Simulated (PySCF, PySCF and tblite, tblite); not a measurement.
# C₄H₁₁GaO: a scan of pyramidal angle, part 3 of 4

PySCF and tblite. Atoms count from 0. Earlier steps stand in the parts before.

## 14. Couplings, coordinate held at 15.8: B3LYP/pcseg-1+pcJ-1

Job settings and geometry (Å):

```
{"job": {"kind": "j", "xc": "B3LYP", "basis": {"default": "pcseg-1", "H": "pcJ-1"}, "nuclei": ["H"], "every": 2, "pop": false}, "charge": 0, "multiplicity": 1}
C      2.110974    -0.487462    -0.372556
O      0.813763     0.057704    -0.257264
C     -0.216665    -0.667379    -0.930896
C     -1.515544    -0.508739    -0.143651
C     -1.672926     0.938197     0.349150
Ga     0.075073     1.204370     1.349873
H      2.137461    -1.526417    -0.030081
H      2.756228     0.119717     0.263546
H      2.461456    -0.433986    -1.409085
H     -0.320507    -0.259529    -1.945168
H      0.060149    -1.725576    -1.002827
H     -1.469438    -1.172390     0.727550
H     -2.351106    -0.830076    -0.772628
H     -1.783488     1.607415    -0.513967
H     -2.603888     1.010973     0.920273
H      1.065274     2.403654     1.207978
H      0.410228     0.275920     2.569546
```

Log:

```text
coarse grid: 60512 points
cycle   1  E = -2158.8467448745  dE = -9.880e-02  |g| = 5.486e-01  |ddm| = 3.483e+00
cycle   2  E = -2158.7728885430  dE =  7.386e-02  |g| = 8.037e-01  |ddm| = 1.254e+00
cycle   3  E = -2158.9139754565  dE = -1.411e-01  |g| = 9.235e-02  |ddm| = 7.737e-01
cycle   4  E = -2158.9154819443  dE = -1.506e-03  |g| = 3.606e-02  |ddm| = 1.089e-01
cycle   5  E = -2158.9157625695  dE = -2.806e-04  |g| = 9.793e-03  |ddm| = 3.998e-02
cycle   6  E = -2158.9157856201  dE = -2.305e-05  |g| = 2.372e-03  |ddm| = 1.157e-02
cycle   7  E = -2158.9157870387  dE = -1.419e-06  |g| = 4.025e-04  |ddm| = 2.730e-03
final grid: 128424 points
cycle   8  E = -2158.9157500737  dE = -1.044e-07  |g| = 4.456e-04  |ddm| = 2.635e-03
cycle   9  E = -2158.9157500509  dE =  2.276e-08  |g| = 5.517e-04  |ddm| = 8.046e-04
cycle  10  E = -2158.9157501215  dE = -7.056e-08  |g| = 5.733e-05  |ddm| = 4.516e-04
cycle  11  E = -2158.9157501221  dE = -6.175e-10  |g| = 1.556e-05  |ddm| = 5.306e-05
converged SCF energy = -2158.9157501221

Indirect spin-spin couplings (Hz)
  i      j    bonds     total        FC       PSO       DSO        SD
  6 H    7 H    2    -12.679   -12.436     1.937    -2.180         -
  6 H    8 H    2     -8.254    -7.896     1.965    -2.322         -
  6 H   10 H    4      0.571    -0.278    -1.276     2.125         -
  6 H   11 H    5      0.282     0.058    -0.158     0.382         -
  6 H   13 H    5     -0.427     0.089     0.810    -1.325         -
  6 H   14 H    5     -0.282     0.293     0.704    -1.279         -
  6 H   15 H    4     -0.767    -0.143     0.630    -1.253         -
  6 H   16 H    4      0.396    -0.053    -0.106     0.555         -
  7 H    8 H    2    -12.618   -12.312     1.975    -2.282         -
  7 H    9 H    4     -0.898    -0.456     1.269    -1.711         -
  7 H   10 H    4     -0.324     0.078     1.243    -1.646         -
  7 H   11 H    5     -0.355     0.013     0.595    -0.963         -
  7 H   13 H    5     -0.635    -0.024     0.560    -1.171         -
  7 H   14 H    5     -0.708     0.227     0.701    -1.636         -
  7 H   15 H    4      0.783    -0.206    -0.644     1.634         -
  7 H   16 H    4      0.409     0.044    -0.315     0.680         -
  8 H    9 H    4      0.621     0.314    -0.343     0.649         -
  8 H   10 H    4      0.696     0.464    -0.062     0.294         -
  8 H   11 H    5     -0.308     0.011     0.861    -1.179         -
  8 H   12 H    5     -0.343    -0.065     0.772    -1.049         -
  8 H   13 H    5     -0.202     0.014     0.434    -0.649         -
  8 H   14 H    5     -0.499     0.099     0.842    -1.440         -
  8 H   15 H    4     -0.175    -0.129     0.421    -0.468         -
  8 H   16 H    4     -0.860    -0.236     0.798    -1.423         -
  9 H   10 H    2     -8.626    -8.499     1.595    -1.722         -
  9 H   11 H    3     12.829    13.466     1.731    -2.368         -
  9 H   12 H    3      4.837     4.490     0.030     0.317         -
  9 H   13 H    4      0.506    -0.188    -0.632     1.326         -
  9 H   14 H    4     -0.792    -0.479     1.031    -1.344         -
  9 H   15 H    4     -0.948    -0.189     0.434    -1.193         -
  9 H   16 H    4     -0.847     0.420     0.876    -2.142         -
 10 H   11 H    3      8.614     8.094    -0.169     0.689         -
 10 H   12 H    3      0.529     0.504     0.478    -0.452         -
 10 H   13 H    4     -0.794    -0.410     1.133    -1.518         -
 10 H   14 H    4      0.202     0.632     1.184    -1.614         -
 10 H   15 H    4     -1.119     0.160     0.837    -2.116         -
 10 H   16 H    4     -0.327    -0.084     0.326    -0.569         -
 11 H   12 H    2    -13.080   -13.124     1.797    -1.752         -
 11 H   13 H    3     15.202    15.754     1.803    -2.355         -
 11 H   14 H    3      4.026     3.521     0.250     0.254         -
 11 H   15 H    4     -2.241     0.519     0.486    -3.246         -
 11 H   16 H    4      0.567    -0.212    -0.667     1.445         -
 12 H   13 H    3      4.523     4.210     0.298     0.016         -
 12 H   14 H    3      5.026     4.767     0.347    -0.088         -
 12 H   15 H    4      1.583     3.128     0.770    -2.314         -
 12 H   16 H    4     -1.182    -0.417     0.742    -1.507         -
 13 H   14 H    2    -14.370   -14.961     2.000    -1.409         -
 13 H   15 H    3     -1.337    -0.382     0.038    -0.993         -
 13 H   16 H    3      2.554     5.434     0.759    -3.639         -
 14 H   15 H    3     -1.896     0.439     0.539    -2.873         -
 14 H   16 H    3     -2.282    -1.209     0.229    -1.302         -
 15 H   16 H    2     31.072    35.056     0.257    -4.240         -
```

It took 36 s on 1 thread of Intel Xeon 6975P-C, shared host; peak memory 1.1 GiB.

Key values: HOMO -6.88 eV, LUMO 0.23 eV; dipole 3.85 D.

## 15. Couplings, coordinate held at -0.2: B3LYP/pcseg-1+pcJ-1

Job settings and geometry (Å):

```
{"job": {"kind": "j", "xc": "B3LYP", "basis": {"default": "pcseg-1", "H": "pcJ-1"}, "nuclei": ["H"], "every": 2, "pop": false}, "charge": 0, "multiplicity": 1}
C      2.128326    -0.496606    -0.402123
O      0.809245    -0.109649    -0.086029
C     -0.209232    -0.713700    -0.878233
C     -1.533544    -0.518677    -0.147569
C     -1.668652     0.933567     0.337457
Ga     0.066875     1.226032     1.356796
H      2.257494    -1.576513    -0.276415
H      2.779552     0.032842     0.293192
H      2.383528    -0.215659    -1.429583
H     -0.230960    -0.234125    -1.866119
H      0.011649    -1.781238    -1.007549
H     -1.541214    -1.184126     0.722256
H     -2.352020    -0.813247    -0.811319
H     -1.765414     1.598887    -0.531383
H     -2.603964     1.027482     0.899330
H      1.058431     2.410770     1.118003
H      0.380683     0.425062     2.664475
```

Log:

```text
coarse grid: 60512 points
cycle   1  E = -2158.8487380611  dE = -9.721e-02  |g| = 5.483e-01  |ddm| = 3.484e+00
cycle   2  E = -2158.7757833004  dE =  7.295e-02  |g| = 8.018e-01  |ddm| = 1.253e+00
cycle   3  E = -2158.9159175004  dE = -1.401e-01  |g| = 9.084e-02  |ddm| = 7.712e-01
cycle   4  E = -2158.9173819157  dE = -1.464e-03  |g| = 3.544e-02  |ddm| = 1.083e-01
cycle   5  E = -2158.9176525753  dE = -2.707e-04  |g| = 9.748e-03  |ddm| = 3.938e-02
cycle   6  E = -2158.9176754707  dE = -2.290e-05  |g| = 2.337e-03  |ddm| = 1.143e-02
cycle   7  E = -2158.9176768514  dE = -1.381e-06  |g| = 4.009e-04  |ddm| = 2.699e-03
final grid: 128424 points
cycle   8  E = -2158.9176727406  dE = -5.989e-08  |g| = 4.496e-04  |ddm| = 1.883e-03
cycle   9  E = -2158.9176727179  dE =  2.274e-08  |g| = 5.496e-04  |ddm| = 7.955e-04
cycle  10  E = -2158.9176727890  dE = -7.115e-08  |g| = 4.726e-05  |ddm| = 4.421e-04
cycle  11  E = -2158.9176727895  dE = -4.347e-10  |g| = 1.212e-05  |ddm| = 4.441e-05
converged SCF energy = -2158.9176727895

Indirect spin-spin couplings (Hz)
  i      j    bonds     total        FC       PSO       DSO        SD
  6 H    7 H    2    -12.617   -12.310     1.969    -2.276         -
  6 H    8 H    2     -8.365    -7.999     1.968    -2.334         -
  6 H    9 H    4      0.346     0.533     0.782    -0.969         -
  6 H   10 H    4      0.621    -0.123    -1.159     1.903         -
  6 H   11 H    5      0.151     0.082     0.116    -0.047         -
  6 H   12 H    5     -0.232     0.019     0.711    -0.962         -
  6 H   13 H    5     -0.471    -0.006     0.798    -1.263         -
  6 H   15 H    4     -0.719    -0.179     0.720    -1.260         -
  7 H    8 H    2    -12.698   -12.394     1.972    -2.276         -
  7 H    9 H    4     -0.939    -0.519     1.219    -1.639         -
  7 H   10 H    4     -0.463    -0.045     1.243    -1.661         -
  7 H   11 H    5     -0.400    -0.031     0.641    -1.010         -
  7 H   13 H    5     -0.614    -0.021     0.552    -1.144         -
  7 H   14 H    5     -0.673     0.232     0.702    -1.607         -
  7 H   15 H    4      0.822    -0.112    -0.586     1.521         -
  7 H   16 H    4      0.263     0.001    -0.295     0.557         -
  8 H    9 H    4      0.746     0.248    -0.681     1.179         -
  8 H   10 H    4      0.822     0.707     0.177    -0.062         -
  8 H   11 H    5     -0.302     0.060     0.926    -1.288         -
  8 H   12 H    5     -0.349    -0.087     0.737    -0.999         -
  8 H   14 H    5     -0.580     0.009     0.801    -1.390         -
  8 H   16 H    4     -0.901    -0.100     0.763    -1.565         -
  9 H   10 H    2     -7.628    -7.513     1.595    -1.710         -
  9 H   11 H    3     12.694    13.350     1.756    -2.412         -
  9 H   12 H    3      4.028     3.716     0.091     0.221         -
  9 H   13 H    4      0.539    -0.201    -0.696     1.435         -
  9 H   14 H    4     -0.767    -0.446     1.036    -1.357         -
  9 H   15 H    4     -0.766    -0.167     0.297    -0.897         -
  9 H   16 H    4     -0.965     0.457     0.842    -2.264         -
 10 H   11 H    3      7.473     7.025    -0.079     0.528         -
 10 H   12 H    3      0.773     0.720     0.421    -0.368         -
 10 H   13 H    4     -0.768    -0.403     1.111    -1.477         -
 10 H   14 H    4      0.296     0.721     1.189    -1.614         -
 10 H   15 H    4     -1.015     0.187     0.854    -2.056         -
 10 H   16 H    4     -0.546    -0.111     0.450    -0.884         -
 11 H   12 H    2    -13.178   -13.197     1.809    -1.791         -
 11 H   13 H    3     15.027    15.578     1.800    -2.351         -
 11 H   14 H    3      4.394     3.884     0.224     0.286         -
 11 H   15 H    4     -2.329     0.286     0.518    -3.133         -
 11 H   16 H    4      0.367    -0.129    -0.530     1.027         -
 12 H   13 H    3      5.099     4.760     0.254     0.085         -
 12 H   14 H    3      4.546     4.309     0.378    -0.140         -
 12 H   15 H    4      1.215     2.667     0.753    -2.205         -
 12 H   16 H    4     -1.146    -0.271     0.747    -1.621         -
 13 H   14 H    2    -14.574   -15.182     1.985    -1.377         -
 13 H   15 H    3     -0.720     0.090    -0.002    -0.808         -
 13 H   16 H    3      2.802     5.756     0.741    -3.696         -
 14 H   15 H    3     -1.436     0.870     0.546    -2.851         -
 14 H   16 H    3     -2.257    -1.159     0.216    -1.315         -
 15 H   16 H    2     30.866    34.853     0.265    -4.252         -
```

Wall time 30 s (1 thread of Intel Xeon 6975P-C, shared host); peak memory 1.1 GiB.

In short: HOMO -6.87 eV, LUMO 0.25 eV; dipole 3.97 D.

## 16. Couplings, coordinate held at -16.3: B3LYP/pcseg-1+pcJ-1

Job settings and geometry (Å):

```
{"job": {"kind": "j", "xc": "B3LYP", "basis": {"default": "pcseg-1", "H": "pcJ-1"}, "nuclei": ["H"], "every": 2, "pop": false}, "charge": 0, "multiplicity": 1}
C      2.126250    -0.499952    -0.384239
O      0.803531    -0.299259     0.066042
C     -0.204221    -0.746891    -0.835081
C     -1.546804    -0.527338    -0.149916
C     -1.661242     0.928157     0.329583
Ga     0.078226     1.232651     1.339092
H      2.346771    -1.570716    -0.456116
H      2.781119    -0.038127     0.354340
H      2.287561    -0.029280    -1.359316
H     -0.146210    -0.173213    -1.769726
H     -0.041637    -1.809838    -1.060647
H     -1.597315    -1.196572     0.714670
H     -2.349022    -0.800266    -0.842261
H     -1.745814     1.588904    -0.544939
H     -2.596511     1.040768     0.888103
H      1.086644     2.375596     0.975996
H      0.391089     0.555944     2.711083
```

Log:

```text
coarse grid: 60512 points
cycle   1  E = -2158.8504364384  dE = -1.018e-01  |g| = 5.474e-01  |ddm| = 3.486e+00
cycle   2  E = -2158.7784418972  dE =  7.199e-02  |g| = 7.985e-01  |ddm| = 1.249e+00
cycle   3  E = -2158.9174258205  dE = -1.390e-01  |g| = 9.281e-02  |ddm| = 7.672e-01
cycle   4  E = -2158.9189396391  dE = -1.514e-03  |g| = 3.620e-02  |ddm| = 1.095e-01
cycle   5  E = -2158.9192228458  dE = -2.832e-04  |g| = 9.783e-03  |ddm| = 4.003e-02
cycle   6  E = -2158.9192459820  dE = -2.314e-05  |g| = 2.335e-03  |ddm| = 1.158e-02
cycle   7  E = -2158.9192473739  dE = -1.392e-06  |g| = 4.068e-04  |ddm| = 2.751e-03
final grid: 128424 points
cycle   8  E = -2158.9192554229  dE = -4.611e-08  |g| = 4.698e-04  |ddm| = 1.871e-03
cycle   9  E = -2158.9192553964  dE =  2.648e-08  |g| = 5.825e-04  |ddm| = 8.252e-04
cycle  10  E = -2158.9192554747  dE = -7.831e-08  |g| = 5.713e-05  |ddm| = 4.673e-04
cycle  11  E = -2158.9192554753  dE = -6.080e-10  |g| = 1.197e-05  |ddm| = 4.959e-05
converged SCF energy = -2158.9192554753

Indirect spin-spin couplings (Hz)
  i      j    bonds     total        FC       PSO       DSO        SD
  6 H    7 H    2    -12.434   -12.107     1.987    -2.314         -
  6 H    8 H    2     -8.627    -8.275     1.958    -2.309         -
  6 H    9 H    4      0.489     0.595     0.642    -0.747         -
  6 H   10 H    4      0.578    -0.037    -0.961     1.575         -
  6 H   12 H    5     -0.342    -0.084     0.728    -0.986         -
  6 H   13 H    5     -0.490    -0.056     0.769    -1.203         -
  6 H   15 H    4     -0.594    -0.158     0.773    -1.210         -
  6 H   16 H    4     -0.292    -0.099     0.410    -0.604         -
  7 H    8 H    2    -12.744   -12.480     1.954    -2.217         -
  7 H    9 H    4     -0.777    -0.389     1.160    -1.548         -
  7 H   10 H    4     -0.713    -0.273     1.266    -1.706         -
  7 H   11 H    5     -0.443    -0.061     0.686    -1.067         -
  7 H   13 H    5     -0.628    -0.021     0.542    -1.149         -
  7 H   14 H    5     -0.691     0.217     0.699    -1.606         -
  7 H   15 H    4      0.996     0.015    -0.572     1.553         -
  7 H   16 H    4      0.231    -0.005    -0.301     0.537         -
  8 H    9 H    4      0.804     0.086    -1.017     1.735         -
  8 H   10 H    4      0.760     0.710     0.324    -0.274         -
  8 H   11 H    5     -0.287     0.107     0.958    -1.352         -
  8 H   12 H    5     -0.383    -0.134     0.706    -0.955         -
  8 H   14 H    5     -0.609    -0.009     0.757    -1.357         -
  8 H   15 H    4      0.469    -0.021    -0.048     0.538         -
  8 H   16 H    4     -1.045    -0.081     0.701    -1.664         -
  9 H   10 H    2     -7.435    -7.342     1.586    -1.678         -
  9 H   11 H    3     12.681    13.348     1.778    -2.445         -
  9 H   12 H    3      3.126     2.855     0.174     0.097         -
  9 H   13 H    4      0.586    -0.235    -0.801     1.622         -
  9 H   14 H    4     -0.662    -0.335     1.039    -1.366         -
  9 H   15 H    4     -0.489    -0.119     0.107    -0.477         -
  9 H   16 H    4     -1.357     0.260     0.790    -2.408         -
 10 H   11 H    3      6.036     5.672     0.049     0.315         -
 10 H   12 H    3      1.260     1.154     0.332    -0.226         -
 10 H   13 H    4     -0.694    -0.357     1.071    -1.407         -
 10 H   14 H    4      0.549     0.973     1.200    -1.623         -
 10 H   15 H    4     -1.024     0.068     0.861    -1.954         -
 10 H   16 H    4     -0.647    -0.023     0.579    -1.204         -
 11 H   12 H    2    -13.444   -13.450     1.816    -1.810         -
 11 H   13 H    3     14.816    15.366     1.796    -2.346         -
 11 H   14 H    3      4.685     4.174     0.206     0.305         -
 11 H   15 H    4     -2.322     0.150     0.547    -3.020         -
 11 H   16 H    4      0.174    -0.077    -0.413     0.664         -
 12 H   13 H    3      5.688     5.323     0.217     0.148         -
 12 H   14 H    3      4.045     3.832     0.412    -0.198         -
 12 H   15 H    4      1.100     2.453     0.736    -2.089         -
 12 H   16 H    4     -1.066    -0.084     0.755    -1.736         -
 13 H   14 H    2    -14.558   -15.170     1.984    -1.372         -
 13 H   15 H    3     -0.049     0.607    -0.049    -0.607         -
 13 H   16 H    3      2.920     5.952     0.720    -3.753         -
 14 H   15 H    3     -0.719     1.563     0.562    -2.844         -
 14 H   16 H    3     -2.236    -1.103     0.211    -1.344         -
 15 H   16 H    2     30.018    34.029     0.266    -4.277         -
```

Run time: 33 s. Hardware: 1 thread of Intel Xeon 6975P-C, shared host; peak memory 1 GiB.

Key values: HOMO -6.89 eV, LUMO 0.23 eV; dipole 3.90 D.

## 17. Couplings, coordinate held at 8.4: B3LYP/pcseg-1+pcJ-1

Job settings and geometry (Å):

```
{"job": {"kind": "j", "xc": "B3LYP", "basis": {"default": "pcseg-1", "H": "pcJ-1"}, "nuclei": ["H"], "every": 2, "pop": false}, "charge": 0, "multiplicity": 1}
C      2.122930    -0.487773    -0.395661
O      0.811394    -0.016826    -0.174456
C     -0.212195    -0.691156    -0.903857
C     -1.525086    -0.511483    -0.146527
C     -1.669101     0.938361     0.342382
Ga     0.069301     1.213613     1.359282
H      2.202649    -1.554373    -0.161741
H      2.770095     0.081055     0.272375
H      2.425817    -0.316994    -1.434107
H     -0.275878    -0.257296    -1.910576
H      0.038148    -1.755541    -0.992436
H     -1.507843    -1.174905     0.725411
H     -2.352834    -0.817806    -0.793544
H     -1.769142     1.605939    -0.523532
H     -2.603864     1.023038     0.906027
H      1.064358     2.404294     1.173744
H      0.383673     0.348836     2.627462
```

Log:

```text
coarse grid: 60512 points
cycle   1  E = -2158.8476848362  dE = -9.689e-02  |g| = 5.486e-01  |ddm| = 3.484e+00
cycle   2  E = -2158.7741460426  dE =  7.354e-02  |g| = 8.033e-01  |ddm| = 1.254e+00
cycle   3  E = -2158.9149407836  dE = -1.408e-01  |g| = 9.128e-02  |ddm| = 7.731e-01
cycle   4  E = -2158.9164178753  dE = -1.477e-03  |g| = 3.563e-02  |ddm| = 1.084e-01
cycle   5  E = -2158.9166916073  dE = -2.737e-04  |g| = 9.761e-03  |ddm| = 3.956e-02
cycle   6  E = -2158.9167145289  dE = -2.292e-05  |g| = 2.350e-03  |ddm| = 1.146e-02
cycle   7  E = -2158.9167159220  dE = -1.393e-06  |g| = 4.004e-04  |ddm| = 2.704e-03
final grid: 128424 points
cycle   8  E = -2158.9166726201  dE = -8.882e-08  |g| = 4.447e-04  |ddm| = 2.363e-03
cycle   9  E = -2158.9166725947  dE =  2.540e-08  |g| = 5.636e-04  |ddm| = 8.079e-04
cycle  10  E = -2158.9166726669  dE = -7.228e-08  |g| = 6.384e-05  |ddm| = 4.625e-04
cycle  11  E = -2158.9166726677  dE = -7.544e-10  |g| = 1.326e-05  |ddm| = 5.384e-05
converged SCF energy = -2158.9166726677

Indirect spin-spin couplings (Hz)
  i      j    bonds     total        FC       PSO       DSO        SD
  6 H    7 H    2    -12.622   -12.341     1.954    -2.234         -
  6 H    8 H    2     -8.294    -7.928     1.969    -2.335         -
  6 H    9 H    4      0.201     0.429     0.862    -1.090         -
  6 H   10 H    4      0.610    -0.197    -1.240     2.047         -
  6 H   11 H    5      0.217     0.076    -0.012     0.152         -
  6 H   12 H    5     -0.178     0.069     0.702    -0.949         -
  6 H   13 H    5     -0.445     0.042     0.807    -1.295         -
  6 H   14 H    5     -0.193     0.377     0.737    -1.307         -
  6 H   15 H    4     -0.734    -0.160     0.679    -1.254         -
  6 H   16 H    4      0.161    -0.066     0.056     0.171         -
  7 H    8 H    2    -12.651   -12.341     1.977    -2.288         -
  7 H    9 H    4     -0.953    -0.520     1.248    -1.681         -
  7 H   10 H    4     -0.369     0.039     1.237    -1.646         -
  7 H   11 H    5     -0.381    -0.013     0.617    -0.986         -
  7 H   13 H    5     -0.618    -0.022     0.555    -1.151         -
  7 H   14 H    5     -0.684     0.233     0.703    -1.620         -
  7 H   15 H    4      0.800    -0.170    -0.620     1.590         -
  7 H   16 H    4      0.301     0.016    -0.298     0.583         -
  8 H    9 H    4      0.685     0.286    -0.512     0.910         -
  8 H   10 H    4      0.780     0.616     0.076     0.087         -
  8 H   11 H    5     -0.314     0.028     0.898    -1.241         -
  8 H   12 H    5     -0.342    -0.072     0.754    -1.024         -
  8 H   14 H    5     -0.546     0.045     0.823    -1.415         -
  8 H   16 H    4     -0.898    -0.174     0.784    -1.508         -
  9 H   10 H    2     -8.004    -7.881     1.598    -1.721         -
  9 H   11 H    3     12.704    13.351     1.741    -2.388         -
  9 H   12 H    3      4.492     4.161     0.053     0.278         -
  9 H   13 H    4      0.519    -0.189    -0.652     1.360         -
  9 H   14 H    4     -0.791    -0.474     1.034    -1.351         -
  9 H   15 H    4     -0.875    -0.187     0.380    -1.068         -
  9 H   16 H    4     -0.864     0.474     0.861    -2.199         -
 10 H   11 H    3      8.179     7.687    -0.137     0.629         -
 10 H   12 H    3      0.605     0.572     0.460    -0.426         -
 10 H   13 H    4     -0.789    -0.412     1.127    -1.505         -
 10 H   14 H    4      0.218     0.645     1.186    -1.613         -
 10 H   15 H    4     -1.057     0.186     0.846    -2.089         -
 10 H   16 H    4     -0.437    -0.101     0.379    -0.715         -
 11 H   12 H    2    -13.055   -13.084     1.804    -1.775         -
 11 H   13 H    3     15.130    15.682     1.802    -2.354         -
 11 H   14 H    3      4.200     3.692     0.236     0.273         -
 11 H   15 H    4     -2.292     0.398     0.501    -3.191         -
 11 H   16 H    4      0.466    -0.172    -0.599     1.237         -
 12 H   13 H    3      4.787     4.462     0.277     0.048         -
 12 H   14 H    3      4.823     4.572     0.359    -0.108         -
 12 H   15 H    4      1.365     2.864     0.762    -2.261         -
 12 H   16 H    4     -1.174    -0.355     0.743    -1.562         -
 13 H   14 H    2    -14.464   -15.064     1.992    -1.392         -
 13 H   15 H    3     -1.042    -0.157     0.019    -0.905         -
 13 H   16 H    3      2.649     5.566     0.751    -3.668         -
 14 H   15 H    3     -1.694     0.629     0.542    -2.865         -
 14 H   16 H    3     -2.267    -1.187     0.221    -1.300         -
 15 H   16 H    2     31.066    35.051     0.262    -4.247         -
```

It took 32 s on 1 thread of Intel Xeon 6975P-C, shared host; peak memory 1.1 GiB.

Key values: HOMO -6.87 eV, LUMO 0.25 eV; dipole 3.93 D.

(Continued in part 4 of 4.)
